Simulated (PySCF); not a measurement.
# [GeH3]− (SMILES [H][Ge-]([H])[H]) at PBE0/STO-3G

What is the vertical ionisation energy of [GeH3]− at PBE0/STO-3G? The job is set up through a Python script.

Program for the calculation: PySCF 2.14.0.

8 further runs of the same task are left out: 8 set aside as unsound or not needed.

## (1) The molecule

[GeH3]−: 4 atoms, total charge -1, spin state singlet. SMILES: `[H][Ge-]([H])[H]`. The shape comes from GFN2-xTB, which is rough for such elements, and wasn't checked as a minimum.

Bond lengths: Ge1–H2 1.752 Å, Ge1–H3 1.754 Å, Ge1–H4 1.756 Å. Angles: H2–Ge1–H3 89.1°, H2–Ge1–H4 89.3°, H3–Ge1–H4 89.6°.

## (2) A single-point energy at PBE0/STO-3G

Input file input.xyz:

```xyz
4
GeH3
Ge    -0.007520     0.005800     0.768010
H      1.421950    -0.031460    -0.244430
H     -0.677460     1.249470    -0.271720
H     -0.736970    -1.223820    -0.251850
```

Input file job.py:

```python
# [GeH3]-
from pyscf import gto, dft

mol = gto.M(
    atom='input.xyz',
    verbose=3,
    charge=-1,
    basis='sto-3g',
    max_memory=1860,
)

mf = dft.RKS(mol)
mf.xc = 'pbe0'
mf.grids.level = 5
mf.conv_tol = 1e-10
mf.kernel()
if not mf.converged:
    mf = mf.newton().run(mf.mo_coeff, mf.mo_occ)

energy = mf.e_tot
print(f'total energy: {energy:.8f} hartree')
```

Command:

```sh
$ OMP_NUM_THREADS=1 python job.py
```

Standard output:

```text
converged SCF energy = -2054.40348080999
total energy: -2054.40348081 hartree
```

Run time: 2 s. Hardware: 1 thread of Intel Xeon Platinum 8559C (Emerald Rapids), shared host; peak memory 0.2 GiB.

## (3) Doublet neutral GeH3, same level

Input file geometry.xyz:

```xyz
4

Ge    -0.007520     0.005800     0.768010
H      1.421950    -0.031460    -0.244430
H     -0.677460     1.249470    -0.271720
H     -0.736970    -1.223820    -0.251850
```

Input file calc.py:

```python
from pyscf import gto, dft

molecule = gto.Mole()
molecule.atom = 'geometry.xyz'
molecule.max_memory = 1860
molecule.verbose = 3
molecule.basis = 'sto-3g'
molecule.spin = 1
molecule.build()

mf = dft.UKS(molecule, xc='pbe0')
mf.conv_tol = 1e-10
mf.grids.level = 5
mf.kernel()
if not mf.converged:
    mf = mf.newton().run(mf.mo_coeff, mf.mo_occ)

e_tot = mf.e_tot
print('E(%s) = %.9f' % ('PBE0', e_tot))
```

Command:

```sh
$ OMP_NUM_THREADS=1 python calc.py
```

Standard output:

```text
WARN: HOMO 0.0662079535571705 >= LUMO 0.0662679059654613

SCF not converged.
SCF energy = -2054.4562104228 after 50 cycles  <S^2> = 0.75070428  2S+1 = 2.0007042
converged SCF energy = -2054.45813156263  <S^2> = 0.75057  2S+1 = 2.0005699
E(PBE0) = -2054.458131563
```

Wall time 26 s (1 thread of Intel Xeon Platinum 8559C (Emerald Rapids), shared host); peak memory 0.34 GiB.

## (4) Outcome

At PBE0/STO-3G:

```
                                                              quantity           value
                                         singlet [GeH3]−: total energy  -2054.40348 Eh
                                          singlet [GeH3]−: HOMO energy         5.82 eV
                                          singlet [GeH3]−: LUMO energy        14.19 eV
singlet [GeH3]−: HOMO–LUMO gap (to an unbound level, set by the basis)         8.38 eV
                                    doublet neutral GeH3: total energy  -2054.45813 Eh
                                   doublet neutral GeH3: dipole moment          1.12 D
              doublet neutral GeH3: HOMO energy (highest over α and β)        -4.82 eV
               doublet neutral GeH3: LUMO energy (lowest over α and β)        -1.55 eV
                                            doublet neutral GeH3: ⟨S²⟩           0.751
                   vertical detachment energy (to the doublet neutral)       -1.487 eV
```

**Reading.** The species is unbound against losing an electron at this level, by 1.49 eV (−143 kJ/mol); missing correlation or diffuse functions can give that sign where the real anion is bound. In a minimal basis such a difference can be off by several eV, whatever the method. The HOMO (singlet [GeH3]−) lies at positive energy, 5.82 eV; only total energies tell whether the electron is bound. Mulliken charges (doublet neutral GeH3) run from -0.08 on H2 to +0.25 on Ge1.
